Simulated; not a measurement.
# Re: one candidate of a structure search, part 3 of 3

Where does this trial cell of Re go when cell and atoms are let free?

DFT PBE, scalar-relativistic, plane waves, PAW. Earlier steps stand in the parts before.

### 4 Spin check on a coarse mesh

input.yaml

```yaml
crystal:
  lattice:
    - [2.4555496962, 0.0, 0.0]
    - [0.0, 2.4102976843, 0.0]
    - [0.0, 0.0, 23.8]
  atoms:
    - { symbol: Re, position: [0.5, 0.5, 0.2941176471], spin: 1.0 }
  periodic: [true, true, false]
basis:
  ecutwfc: 420
kpoints:
  mp_grid: { grid: [8, 8, 1] }
hamiltonian:
  xc: pbe
scf:
  occupations: { method: gaussian, width: 0.1 }
  lower_state_search: "off"
output:
  forces: true
  stress: true
  eigenvalues: true
  populations: true
magnetization:
  spin_polarized: true
```

On the command line:

```console
> dft run input.yaml --threads 1 --pin off --max-ram 2560MiB --backend cpu --events-out ev --progress --plain --runs-dir out
```

Standard output (excerpt; [...] marks lines left out):

```text
[...]
SCF converged after 15 iterations
Magnetization: 0.4613 μB (7.7306 up, 7.2694 down)
Absolute magnetization: 0.4636 μB (∫|ρ↑−ρ↓|, with the PAW one-centre terms)
Spin contamination: 0.0008 ħ² per cell (⟨S²⟩ above its minimum at these occupations)
Per-site moments (μB) at R_I (Å): [(0.30434548423789687, 0.9942477947737501)]
Free energy (F): -10865.159492 eV
[...]
E sigma→0 (E₀):  -10865.154226 eV
[...]
       -0.000000       2.992844       0.000000
        0.000000       0.000000       0.000000
  P = ½ c Tr σ = 1.3151 N/m
--- Band table (eV; the first three rows and the last of 50) ---
  k-point 0 ↑: bands = ["-85.6224", "-47.5559", "-46.6934", "-46.5259", "-13.1052", "-11.2292", "-8.1384", "-5.1267", "-3.1186", "-2.7438", "-0.4651", "-0.4215"]
[...]
--- Löwdin populations: 1 site ---
  site symbol       q [e]    m [muB]
     0     Re     14.8694     0.4597
  spilling = 0.008706 (of n_electrons = 15.000000)
```

Run time: 10 s. Hardware: 1 thread of Arm Neoverse V2, shared host; peak memory 0.38 GiB.

By site:

| atom | moment in the atom's sphere (μB) | Löwdin electrons |
| --- | --- | --- |
| Re1 | 0.30 | 14.87 |

The same cell is solved with trial moments on Re. The largest site moment that stays is 0.30 μB and the cell's total 0.46 μB. The workflow keeps spin only above 0.25 μB on a site, so spin is kept from here on.

### 5 Full relaxation

The end of the coarse run is the new start.

input.yaml

```yaml
crystal:
  lattice:
    - [2.4555496962, 0.0, 0.0]
    - [0.0, 2.4102976843, 0.0]
    - [0.0, 0.0, 23.8]
  atoms:
    - { symbol: Re, position: [0.5, 0.5, 0.2941176471], spin: 0.33 }
  periodic: [true, true, false]
basis:
  ecutwfc: 420
kpoints:
  mp_grid: { grid: [22, 22, 1] }
hamiltonian:
  xc: pbe
scf:
  occupations: { method: gaussian, width: 0.1 }
output:
  forces: true
  stress: true
  eigenvalues: true
  populations: true
  write_density: true
  write_potential: true
  elf: true
  volumetric_format: npy
magnetization:
  spin_polarized: true
relax:
  adjacent_minimum: "off"
  f_tol: 0.01
  max_steps: 80
  cell: { stress_2d_tol: 0.02 }
```

On the command line:

```console
> dft run input.yaml --threads 1 --pin off --max-ram 2560MiB --backend cpu --events-out ev --progress --plain --runs-dir out
```

Standard output (excerpt; [...] marks lines left out):

```text
Warning: RAYON_NUM_THREADS=1 ignored (pool sized by the plan → 1); use --threads N
[...]
[... 3 set-up lines as earlier in the session ...]
[...]
Crystal: 1 atoms, lattice volume = 140.863 Å³
Basis set: ecut = 420 eV, 2691 PW (Γ), exchange–correlation on 36×36×320 points (8 copies of the dense FFT grid, shifted against one another)
Bands: 12, of which v1, the nominal top of the filled ones, is band 8 counted from 1 (7 counted from 0)
[... 1 set-up line as earlier in the session ...]
[...]
WARN: the starting moments were not kept: the SCF closed with an absolute magnetisation of 1.0e-5 μB, where they sum to 0.33 μB in size (1 site). That is at most 0.1 of that sum. Measured as dr2_m measures the in/out step, that magnetisation stands 3.5e-11 eV from none, at or under the [...]
--- Relaxed structure (4 steps of the walk, 4 accepted, 1 SCFs on fresh bases) ---
  F+E_penalty+E_count = -10865.25340809 eV   max|allowed force component| = 0.000e0 eV/Å   (the final SCF, on the basis selected at the relaxed cell)
  cell:  # Å, volume = 141.4163 Å³
    - [2.438188750682009, 1.2497595255087841e-34, -2.0365145816285603e-98]
    - [1.2267283756982225e-34, 2.4369975571074596, 2.96942469831757e-82]
    - [-1.9738573044465898e-97, 2.932098731218872e-81, 23.8]
  atoms:
    - { symbol: Re, position: [0.5, 0.5, 0.2941176471] }
--- Löwdin populations: 1 site ---
  site symbol       q [e]    m [muB]
     0     Re     14.8803    -0.0001
  spilling = 0.007979 (of n_electrons = 15.000000)
```

Wall time 3.6 min (1 thread of Arm Neoverse V2, shared host); peak memory 0.72 GiB.

Step by step:

| step | energy from step 1 (eV/cell) | largest force component (eV/Å) | area (Å²) |
| --- | --- | --- | --- |
| 1 | 0.0000 | 0.0000 | 5.919 |
| 2 | -0.0021 | 0.0000 | 5.951 |
| 3 | -0.0029 | 0.0000 | 5.945 |
| 4 | -0.0030 | 0.0000 | 5.942 |
| 5 | -0.0031 | 0.0000 | 5.942 |

Step 1 is the start. The plane-wave basis is chosen anew at step 5, where the geometry repeats and the energy can jump.

|  | before | after |
| --- | --- | --- |
| a (Å) | 2.456 | 2.438 |
| b (Å) | 2.410 | 2.437 |
| γ (°) | 90.0 | 90.0 |
| area (Å²/atom) | 5.92 | 5.94 |
| thickness between outermost nuclei (Å) | 0.00 | 0.00 |
| shortest distance (Å) | 2.410 | 2.437 |
| layer group | pmmm (No. 37) | p4/mmm (No. 61) |

Site by site:

| atom | Löwdin electrons |
| --- | --- |
| Re1 | 14.88 |

Density in a lattice plane of the grid's cell (edges 2.44 and 23.80 Å, at 0.500 of the third edge), which holds Re.

Values in e/Å³, 12 rows by 6 columns:
```
0.00 0.00 0.00 0.00 0.00 0.00
0.00 0.00 0.00 0.00 0.00 0.00
0.00 0.00 0.00 0.00 0.00 0.00
0.00 0.00 0.00 0.00 0.00 0.00
0.00 0.00 0.00 0.00 0.00 0.00
0.00 0.00 0.00 0.00 0.00 0.00
0.00 0.00 0.00 0.00 0.00 0.00
0.25 0.32 0.65 0.96 0.65 0.32
0.20 0.24 0.39 0.52 0.39 0.24
0.00 0.00 0.00 0.00 0.00 0.00
0.00 0.00 0.00 0.00 0.00 0.00
0.00 0.00 0.00 0.00 0.00 0.00
```
Columns run along the first of these edges and rows up along the second, over one cell in 6 and 12 even steps from the bottom left corner. Atoms in the plane (fractional): Re at (0.50, 0.29).

ELF in the same plane.

Ten even steps from ' ' (0.00) to '@' (0.70):
```
            
            
            
            
            
            
            
            
            
            
            
            
**==------==
++##@@**@@##
**==------==
............
            
            
            
            
```
Columns run along the first of these edges and rows up along the second, over one cell in 6 and 20 even steps from the bottom left corner. Atoms in the plane (fractional): Re at (0.50, 0.29).

Both are smooth fields of the valence electrons: close to the nuclei they are not physical.

Outside the cores ELF peaks at 0.47 between the atoms, 1.7 Å from Re; 0.46 outside the outer layer, 1.6 Å from Re.

### 6 Variant: accuracy high, ecutwfc left out

input.yaml

```yaml
crystal:
  lattice:
    - [2.4381887507, 0.0, 0.0]
    - [0.0, 2.4369975571, 0.0]
    - [0.0, 0.0, 23.8]
  atoms:
    - { symbol: Re, position: [0.5, 0.5, 0.2941176471], spin: 0.33 }
  periodic: [true, true, false]
kpoints:
  mp_grid: { grid: [22, 22, 1] }
hamiltonian:
  xc: pbe
scf:
  occupations: { method: gaussian, width: 0.1 }
output:
  forces: true
  eigenvalues: true
  stress: true
magnetization:
  spin_polarized: true
accuracy: high
```

On the command line:

```console
> dft run input.yaml --threads 1 --pin off --max-ram 2560MiB --backend cpu --events-out ev --progress --plain --runs-dir out
```

Standard output (excerpt; [...] marks lines left out):

```text
Warning: RAYON_NUM_THREADS=1 ignored (pool sized by the plan → 1); use --threads N
[...]
[... 3 set-up lines as earlier in the session ...]
[...]
Crystal: 1 atoms, lattice volume = 141.416 Å³
Basis set: ecut = 420 eV, 2703 PW (Γ), exchange–correlation on 40×40×360 points (8 copies of the dense FFT grid, shifted against one another)
[...]
--- Forces (eV/Å), atoms counted from 1 ---
  atom   1  Re     0.00000000     0.00000000     0.00000000
[...]
--- 2D stress c σ (N/m, compression-positive) ---
       -0.018291       0.000000       0.000000
        0.000000       0.017250       0.000000
        0.000000       0.000000       0.000000
  P = ½ c Tr σ = -0.0005 N/m
--- Band table (eV; the first three rows and the last of 288) ---
  k-point 0 ↑: bands = ["-85.6296", "-47.4715", "-46.6343", "-46.6310", "-13.0746", "-11.1539", "-7.9646", "-5.0394", "-2.8753", "-2.8665", "-0.5218", "-0.3921"]
[...]
```

It took 73 s on 1 thread of Arm Neoverse V2, shared host; peak memory 0.7 GiB.

| run | ending | energy change | gap (eV) | force (eV/Å) | cycles | time |
| --- | --- | --- | --- | --- | --- | --- |
| step 5 | converged | 0 | 0.00 | 0.00 | - | 3.6 min |
| variant | converged | 0.0 meV/atom | 0.00 | 0.00 | 16 | 73 s |

The changed input (accuracy level) leaves the energy the same to the digits printed.

### 7 Outcome

This closing draws on all 3 parts. Changes of volume or cell count from the first structure of part 1.

| quantity | value |
| --- | --- |
| symmetry at the end (tolerance 0.05 Å) | layer group p4/mmm (No. 61) |
| relaxed cell | a = 2.438 Å, b = 2.437 Å, γ = 90.0° |
| area | 5.94 Å²/atom |
| thickness between outermost nuclei | 0.00 Å |
| energy over the standard state | +2.83 eV/atom |
| gap on the mesh | none (metal) |

In words: The symmetry goes from layer group pmmm (No. 37) to layer group p4/mmm (No. 61) (read at 0.05 Å; 0.001 Å gives pmmm (No. 37)), and the area per atom shrinks by 8.4 % from the first guess. It lies above the element's standard state, so it is metastable at best. No finished test with a distortion of lower symmetry is shown, so the end may be a saddle point. The runs treat Re without spin-orbit coupling. Other magnetic orders were not searched.
